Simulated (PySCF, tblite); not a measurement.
**C3H10AsGeN: geometry, infrared bands and NMR shifts**

Wanted: the infrared bands and NMR shifts of C3H10AsGeN (`[AsH2][GeH2][NH]C1CC1`), by calculation.

The runs use tblite 0.8.0 and PySCF 2.14.0, with density-fitted response routines of our own; the level of theory stands in each step. All values are computed, except where a source is named. Atoms are numbered from 0 throughout.

## Step 1: The molecule as given

16 atoms, charge 0, multiplicity 1; geometry from: force field or distance geometry start.

Bonds of the start (Å): As0–Ge1 2.38, Ge1–N2 1.85, N2–C3 1.46, C3–C4 1.53, C4–C5 1.51, C5–C3 1.50, As0–H6 1.56, As0–H7 1.58, Ge1–H8 1.56, Ge1–H9 1.57, N2–H10 1.04, C3–H11 1.13, C4–H12 1.10, C4–H13 1.10, C5–H14 1.09, C5–H15 1.13.

## Step 2: Optimising the geometry with GFN2-xTB

The job: settings as JSON, then the geometry in Å.

```
{"job": {"kind": "relax", "xc": "GFN2-xTB", "basis": "xTB"}, "charge": 0, "multiplicity": 1}
As     3.301200     0.262300    -0.901300
Ge     1.143700    -0.230000    -0.019600
N     -0.202200    -0.145700    -1.279600
C     -1.503100    -0.176400    -0.623600
C     -1.813400     0.925200     0.398400
C     -1.537500    -0.489700     0.838300
H      4.293200    -0.855100    -0.464200
H      3.833800     1.622300    -0.301400
H      1.191300    -1.599800     0.730300
H      0.778100     0.827100     1.086000
H     -0.185700    -0.952400    -1.941900
H     -2.408200    -0.370200    -1.264700
H     -1.015500     1.683100     0.442400
H     -2.859100     1.261700     0.505100
H     -0.634200    -0.591400     1.443600
H     -2.390000    -1.162100     1.143100
```

Command:

```console
> OMP_NUM_THREADS=1 python probes_run.py task.json out
```

The driver reads the jobs from task.json and runs them one after another.

The program printed:

```text
step      E/eV     max force
  0    -507.79415    2.271
  1    -508.07644    1.988
  2    -508.43620    1.547
  3    -508.62854    1.366
  4    -508.84834    1.051
  5    -508.96940    0.837
  6    -509.03466    0.613
  7    -509.06407    0.414
  8    -509.09130    0.378
  9    -509.11912    0.492
 10    -509.14388    0.396
 11    -509.16144    0.363
 12    -509.17622    0.249
 13    -509.18934    0.311
 14    -509.20145    0.328
 15    -509.21165    0.230
 16    -509.21826    0.168
 17    -509.22171    0.147
 18    -509.22446    0.156
 19    -509.22807    0.178
 20    -509.23226    0.168
 21    -509.23651    0.156
 22    -509.24040    0.158
 23    -509.24421    0.140
 24    -509.24821    0.157
 25    -509.25253    0.165
 26    -509.25694    0.166
 27    -509.26094    0.154
 28    -509.26443    0.149
 29    -509.26762    0.125
 30    -509.27036    0.113
 31    -509.27256    0.129
 32    -509.27425    0.110
 33    -509.27562    0.084
 34    -509.27697    0.081
 35    -509.27832    0.075
 36    -509.27949    0.099
 37    -509.28048    0.074
 38    -509.28130    0.066
 39    -509.28188    0.055
 40    -509.28227    0.044
 41    -509.28265    0.049
 42    -509.28308    0.060
 43    -509.28353    0.067
 44    -509.28390    0.055
 45    -509.28421    0.049
 46    -509.28452    0.059
 47    -509.28483    0.047
 48    -509.28506    0.042
 49    -509.28520    0.025
 50    -509.28530    0.027
 51    -509.28541    0.027
 52    -509.28550    0.025
 53    -509.28556    0.018
 54    -509.28560    0.013
 55    -509.28564    0.017
 56    -509.28570    0.023
 57    -509.28581    0.030
 58    -509.28594    0.031
 59    -509.28606    0.025
 60    -509.28615    0.021
 61    -509.28624    0.024
 62    -509.28638    0.035
 63    -509.28658    0.043
 64    -509.28682    0.038
 65    -509.28702    0.032
 66    -509.28717    0.028
 67    -509.28728    0.026
 68    -509.28741    0.027
 69    -509.28759    0.039
 70    -509.28783    0.055
 71    -509.28812    0.066
 72    -509.28838    0.055
 73    -509.28856    0.031
 74    -509.28869    0.029
 75    -509.28881    0.034
 76    -509.28897    0.048
 77    -509.28917    0.048
 78    -509.28937    0.031
 79    -509.28951    0.023
 80    -509.28961    0.025
 81    -509.28969    0.027
 82    -509.28977    0.024
 83    -509.28983    0.021
 84    -509.28989    0.016
 85    -509.28993    0.018
 86    -509.28999    0.018
 87    -509.29005    0.024
 88    -509.29012    0.021
 89    -509.29017    0.018
 90    -509.29022    0.020
 91    -509.29026    0.019
 92    -509.29031    0.022
 93    -509.29038    0.022
 94    -509.29045    0.017
 95    -509.29050    0.013
 96    -509.29052    0.012
 97    -509.29055    0.013
 98    -509.29058    0.013
 99    -509.29063    0.015
100    -509.29071    0.015
101    -509.29077    0.020
102    -509.29081    0.020
103    -509.29088    0.022
104    -509.29096    0.026
105    -509.29126    0.034
106    -509.29141    0.036
107    -509.29160    0.035
108    -509.29178    0.052
109    -509.29204    0.068
110    -509.29239    0.074
111    -509.29287    0.082
112    -509.29345    0.071
113    -509.28484    0.412
114    -509.29397    0.037
115    -509.29426    0.029
116    -509.29171    0.282
117    -509.29489    0.042
118    -509.29533    0.040
119    -509.29069    0.349
120    -509.29585    0.037
121    -509.29625    0.037
122    -509.29127    0.383
123    -509.29689    0.036
124    -509.29735    0.039
125    -509.29176    0.413
126    -509.29810    0.042
127    -509.29858    0.046
128    -509.29659    0.320
129    -509.29948    0.047
130    -509.29989    0.054
131    -509.29985    0.177
132    -509.30070    0.072
133    -509.30097    0.058
134    -509.30164    0.077
135    -509.30201    0.045
136    -509.30246    0.029
137    -509.30276    0.031
138    -509.30302    0.046
139    -509.30318    0.036
140    -509.30351    0.033
141    -509.30382    0.030
142    -509.30399    0.030
143    -509.30419    0.034
144    -509.30464    0.053
145    -509.30525    0.070
146    -509.30610    0.081
147    -509.30707    0.099
148    -509.30770    0.129
149    -509.30774    0.227
150    -509.30981    0.069
151    -509.31080    0.059
152    -509.30978    0.361
153    -509.31355    0.051
154    -509.31459    0.052
155    -509.31050    0.454
156    -509.31608    0.056
157    -509.31697    0.073
158    -509.31514    0.423
159    -509.31914    0.085
160    -509.32015    0.096
161    -509.32041    0.309
162    -509.32271    0.074
163    -509.32348    0.067
164    -509.32454    0.115
165    -509.32527    0.041
166    -509.32568    0.043
167    -509.32674    0.055
168    -509.32748    0.054
169    -509.32818    0.042
170    -509.32866    0.047
171    -509.32891    0.031
172    -509.32906    0.035
173    -509.32922    0.029
174    -509.32935    0.024
175    -509.32953    0.022
176    -509.32961    0.025
177    -509.32973    0.026
178    -509.32988    0.022
179    -509.33006    0.024
180    -509.33022    0.026
181    -509.33038    0.025
182    -509.33054    0.026
183    -509.33069    0.026
184    -509.33084    0.029
185    -509.33099    0.029
186    -509.33113    0.026
187    -509.33129    0.026
188    -509.33144    0.024
189    -509.33156    0.020
190    -509.33167    0.023
191    -509.33181    0.033
192    -509.33200    0.036
193    -509.33226    0.038
194    -509.33253    0.037
195    -509.33281    0.035
196    -509.33310    0.040
197    -509.33341    0.039
198    -509.33374    0.046
199    -509.33406    0.040
200    -509.33435    0.042
201    -509.33433    0.085
202    -509.33477    0.040
203    -509.33496    0.027
204    -509.33542    0.029
205    -509.33559    0.042
206    -509.33582    0.053
207    -509.33603    0.035
208    -509.33617    0.034
209    -509.33627    0.026
210    -509.33634    0.026
211    -509.33641    0.014
212    -509.33645    0.016
213    -509.33648    0.010
214    -509.33651    0.012
215    -509.33655    0.013
216    -509.33658    0.012
217    -509.33660    0.011
218    -509.33661    0.010
```

Relaxation path: (not every step is listed)

```csv
step,energy from step 0 (eV),largest force (eV/Å)
0,0.0000,2.2706
1,-0.2823,1.9884
2,-0.6420,1.5467
3,-0.8344,1.3663
4,-1.0542,1.0509
5,-1.1753,0.8373
6,-1.2405,0.6128
7,-1.2699,0.4142
8,-1.2971,0.3785
28,-1.4703,0.1492
48,-1.4909,0.0415
68,-1.4933,0.0269
88,-1.4960,0.0206
108,-1.4976,0.0519
128,-1.5024,0.3202
148,-1.5136,0.1295
168,-1.5333,0.0536
188,-1.5373,0.0238
208,-1.5420,0.0344
213,-1.5423,0.0105
214,-1.5424,0.0115
215,-1.5424,0.0132
216,-1.5424,0.0122
217,-1.5424,0.0107
218,-1.5425,0.0095
```

Distances of close pairs at the start and the end, largest changes first:

```csv
bond,before (Å),after (Å),change (Å)
As0–H7,1.579,1.500,-0.079
As0–H6,1.557,1.501,-0.056
Ge1–H9,1.573,1.523,-0.050
C5–H15,1.128,1.079,-0.048
C3–C4,1.534,1.491,-0.044
C3–H11,1.126,1.088,-0.038
N2–H10,1.044,1.013,-0.031
N2–C3,1.457,1.428,-0.029
```

The final coordinates are the input of the step that follows.

## Step 3: Vibrational analysis with GFN2-xTB

The job: settings as JSON, then the geometry in Å.

```
{"job": {"kind": "ir", "xc": "GFN2-xTB", "basis": "xTB"}, "charge": 0, "multiplicity": 1}
As     3.319556    -0.604629    -1.073125
Ge     1.441226     0.129585     0.195429
N     -0.003777    -0.052816    -0.905613
C     -1.382712     0.066381    -0.553376
C     -1.782494     0.636750     0.764663
C     -2.007398    -0.820229     0.488747
H      4.271233    -0.070586    -0.042520
H      3.384032     0.710850    -1.791566
H      1.243681    -0.630821     1.519872
H      1.408043     1.586774     0.636166
H      0.111318    -0.758113    -1.623725
H     -2.003831     0.321778    -1.409207
H     -0.994348     0.896574     1.455678
H     -2.636240     1.295875     0.802666
H     -1.359128    -1.526500     0.987625
H     -3.016762    -1.171928     0.339326
```

The program printed:

```text
mode    cm-1     km/mol
  1      44.7      0.24
  2      62.5      0.67
  3      74.2      0.63
  4      82.5      0.39
  5     156.7      6.22
  6     261.5      2.23
  7     340.8     39.10
  8     384.8     24.14
  9     437.3     81.29
 10     442.0     12.84
 11     576.4    155.61
 12     591.1     19.62
 13     644.9     19.29
 14     668.6     59.37
 15     714.9    331.24
 16     793.9      6.31
 17     851.9     25.81
 18     864.8    291.81
 19     879.0     59.07
 20     960.2     14.62
 21    1005.1    152.43
 22    1027.7      7.67
 23    1055.2      0.81
 24    1072.2      1.69
 25    1092.9      2.82
 26    1150.6      1.88
 27    1163.7     23.23
 28    1263.3     20.05
 29    1295.0    124.38
 30    1376.2     19.76
 31    1423.3      1.40
 32    1478.3     34.51
 33    1697.0    445.65
 34    1823.1    439.33
 35    1911.3    816.88
 36    1921.4    555.08
 37    2973.0     62.11
 38    3070.2     24.73
 39    3076.4     14.77
 40    3085.4     15.62
 41    3101.8     89.83
 42    3358.8     18.81
```

Which atoms move in the most intense modes:

```csv
cm⁻¹,km/mol,atoms
576,155.6,"N2 30 %, H10 16 %, H8 14 %, H6 11 %"
715,331.2,"H9 35 %, H8 35 %, N2 12 %"
865,291.8,"H9 44 %, H8 42 %"
1005,152.4,"H6 50 %, H7 49 %"
1697,445.6,H8 95 %
1823,439.3,H9 94 %
1911,816.9,"H6 73 %, H7 25 %"
1921,555.1,"H7 73 %, H6 25 %"
```

## Step 4: Nuclear shieldings: PBE0/pcSseg-1

The job, as its differences from that of step 3:

```diff
@@ -1,2 +1,2 @@
-{"job": {"kind": "ir", "xc": "GFN2-xTB", "basis": "xTB"}, "charge": 0, "multiplicity": 1}
+{"job": {"kind": "nmr", "xc": "PBE0", "basis": "pcSseg-1"}, "charge": 0, "multiplicity": 1}
 As     3.319556    -0.604629    -1.073125
```

Level: GIAO PBE0/pcSseg-1 NMR shielding, non-relativistic, gas phase.

The program printed:

```text
coarse grid: 60128 points
cycle   1  E = -4486.6250328452  dE = -8.075e-01  |g| = 1.133e+00  |ddm| = 3.723e+00
cycle   2  E = -4486.5791911516  dE =  4.584e-02  |g| = 1.095e+00  |ddm| = 1.124e+00
cycle   3  E = -4486.7076834002  dE = -1.285e-01  |g| = 2.036e-01  |ddm| = 8.165e-01
cycle   4  E = -4486.7147516998  dE = -7.068e-03  |g| = 7.436e-02  |ddm| = 2.112e-01
cycle   5  E = -4486.7157863442  dE = -1.035e-03  |g| = 1.223e-02  |ddm| = 7.079e-02
cycle   6  E = -4486.7158168870  dE = -3.054e-05  |g| = 2.492e-03  |ddm| = 1.308e-02
cycle   7  E = -4486.7158177854  dE = -8.984e-07  |g| = 6.646e-04  |ddm| = 3.010e-03
final grid: 124448 points
cycle   8  E = -4486.7158143205  dE = -7.153e-08  |g| = 8.415e-04  |ddm| = 2.735e-03
cycle   9  E = -4486.7158142712  dE =  4.929e-08  |g| = 1.066e-03  |ddm| = 1.806e-03
cycle  10  E = -4486.7158144353  dE = -1.641e-07  |g| = 5.474e-05  |ddm| = 9.101e-04
cycle  11  E = -4486.7158144359  dE = -6.203e-10  |g| = 1.908e-05  |ddm| = 7.858e-05
converged SCF energy = -4486.7158144359

GIAO shielding tensors (ppm)
atom      isotropic    diamagn.    paramagn.     s11        s22        s33       span
  0 As    2012.253    2876.427    -864.174   1872.249   1998.882   2165.628    293.378
  1 Ge    1435.871    2757.164   -1321.293   1351.293   1392.572   1563.749    212.456
  2 N      239.357     325.419     -86.061    185.288    233.868    298.916    113.628
  3 C      154.463     242.131     -87.668    113.883    135.347    214.160    100.277
  4 C      181.992     252.891     -70.899    153.527    177.071    215.378     61.851
  5 C      179.456     254.639     -75.183    149.692    172.830    215.847     66.155
  6 H       29.955      28.410       1.545     21.956     24.317     43.593     21.638
  7 H       29.696      28.635       1.061     21.443     24.916     42.729     21.286
  8 H       26.452      29.728      -3.276     18.638     23.581     37.138     18.500
  9 H       26.468      30.242      -3.774     19.044     22.690     37.670     18.626
 10 H       31.802      34.259      -2.456     19.535     34.023     41.848     22.313
 11 H       29.031      29.884      -0.853     20.847     27.626     38.621     17.773
 12 H       30.965      32.398      -1.433     24.160     30.902     37.833     13.673
 13 H       31.189      30.301       0.889     25.053     26.297     42.217     17.164
 14 H       31.494      31.977      -0.483     24.957     31.211     38.315     13.358
 15 H       31.427      30.626       0.801     25.467     26.826     41.987     16.520
```

It took 50 s on 1 thread of Arm Neoverse V1, shared host; peak memory 1 GiB.

The references, computed at this level on geometries of the same kind, shield at (ppm): 1H TMS 31.72, 13C TMS 186.9, 15N NH3 267.7, 73Ge GeMe4 1331, 75As AsH3 1989. Their shielding less the atom's gives the shift. The references are single molecules in the gas phase, so shifts against H2O, NH3, PH3, H3PO4 or CFCl3 are not on the usual liquid scales and can be off by tens of ppm. Shifts against hydride references such as AlH4− lie on their own scale. Atoms listed in one row are averaged.

```csv
atoms,environment,σ (ppm),δ (ppm)
C3,three-membered-ring carbon,154.5,32.5
"C4, C5",three-membered-ring carbon,180.7,6.2
"H8, H9","hydrogen on a germanium bonded to As, N",26.46,5.26
H11,hydrogen on a three-membered-ring carbon,29.03,2.69
"H6, H7",hydrogen on an arsenic bonded to Ge,29.83,1.89
"H12, H14",hydrogen on a three-membered-ring carbon,31.23,0.49
"H13, H15",hydrogen on a three-membered-ring carbon,31.31,0.41
H10,"hydrogen on a nitrogen bonded to C, Ge",31.80,-0.09
As0,"arsenic bonded to Ge, 2 H",2012,-24
Ge1,"germanium bonded to As, N, 2 H",1436,-105
N2,"nitrogen bonded to C, Ge, H",239.4,28.4
```

Charges from the same density, by scheme (e):

```csv
atoms,Mulliken,IAO,Hirshfeld,ESP fit
As0,-0.25,-0.02,0.05,-0.17
Ge1,0.49,0.56,0.30,0.38
N2,-0.72,-0.63,-0.25,-0.72
C3,0.00,-0.02,0.00,0.16
"C4, C5",-0.23,-0.31,-0.10,-0.33
```

Mayer bond orders: As0–Ge1 0.99, Ge1–N2 0.88, N2–C3 0.98, C3–C4 0.98, C4–C5 0.96, C5–C3 0.94.

Ring of atoms C3, C4, C5: NICS(0) -41.7, NICS(1) -8.4, NICS(1)zz -23.2 ppm (means of both faces).

In rings of three or four atoms NICS is ruled by the nearby σ bonds, so it says little on aromaticity.

The fields below are evaluated on a grid from the run's orbitals.

Frontier orbitals at PBE0/pcSseg-1, with the share of their density that lies nearest to each atom:

```csv
orbital,energy (eV),lies on
HOMO,-6.18,N2 51 %; C5 13 %; C3 7 %
LUMO,0.04,"As0 32 %; Ge1 18 %; H6, H8, H9 about 10 % each"
```

ELF in a plane through or near 4 of the atoms.

Values, 10 rows by 14 columns:
```
0.00 0.00 0.00 0.00 0.00 0.00 0.00 0.00 0.00 0.00 0.00 0.00 0.00 0.00
0.00 0.00 0.00 0.00 0.00 0.00 0.00 0.00 0.00 0.00 0.00 0.00 0.00 0.00
0.00 0.00 0.17 0.55 0.30 0.00 0.83 0.30 0.01 0.01 0.00 0.00 0.00 0.00
0.00 0.03 0.61 0.67 0.67 0.04 0.91 0.55 0.35 0.15 0.43 0.01 0.00 0.00
0.00 0.04 0.48 0.69 0.22 0.42 0.59 0.61 0.80 0.67 0.99 0.34 0.00 0.00
0.00 0.08 0.93 0.64 0.69 0.23 0.17 0.11 0.30 0.37 0.68 0.05 0.00 0.00
0.00 0.09 1.00 0.96 0.22 0.25 0.71 0.03 0.12 0.58 0.11 0.00 0.00 0.00
0.00 0.00 0.33 0.19 0.02 0.55 0.95 0.03 0.13 0.07 0.01 0.00 0.00 0.00
0.00 0.00 0.00 0.00 0.00 0.03 0.11 0.00 0.00 0.00 0.00 0.00 0.00 0.00
0.00 0.00 0.00 0.00 0.00 0.00 0.00 0.00 0.00 0.00 0.00 0.00 0.00 0.00
```
The map spans 13.6 Å across and 8.6 Å up, centred on the molecule. Atoms in the plane (x, y in Å): As0 (-3.4, 0.6), C5 (2.1, 0.1), H6 (-4.2, -0.6), H10 (-0.4, 1.7).

On the surface of density 0.002 e/bohr³ the electrostatic potential runs from -1.06 V near N2 to 1.22 V near H10.

## Step 5: Results

| quantity | value |
| --- | --- |
| strongest single infrared mode (GFN2-xTB) | 1911 cm⁻¹, 817 km/mol |
| zero-point energy (GFN2-xTB) | 71.8 kcal/mol |
| 13C shifts against TMS (PBE0/pcSseg-1, means over atoms taken as alike) | 32.5, 6.2 ppm |
| 1H shifts against TMS (PBE0/pcSseg-1, means over atoms taken as alike) | 5.26, 2.69, 1.89, 0.49, 0.41, -0.09 ppm |
| 75As shifts against AsH3 (PBE0/pcSseg-1) | -24 ppm |
| 73Ge shifts against GeMe4 (PBE0/pcSseg-1) | -105 ppm |
| 15N shifts against NH3 (PBE0/pcSseg-1) | 28.4 ppm |
| surface potential, least and greatest | -1.06 V and 1.22 V |

Relaxing lowered the energy by 1.542 eV in 218 steps; the close pair that moved most is As0–H7, from 1.579 to 1.500 Å. No mode is imaginary among the 42: a minimum at this level. The strongest single mode, at 1911 cm⁻¹, moves mainly H6. Unscaled tight-binding wavenumbers are off by several per cent, some by more. Its intensities can rank the bands wrongly. At PBE0/pcSseg-1: The largest span, 293 ppm, is at As0, where the paramagnetic term is -864 ppm. Spin-orbit coupling is left out, which matters for shieldings and couplings at and beside the heavy atoms.
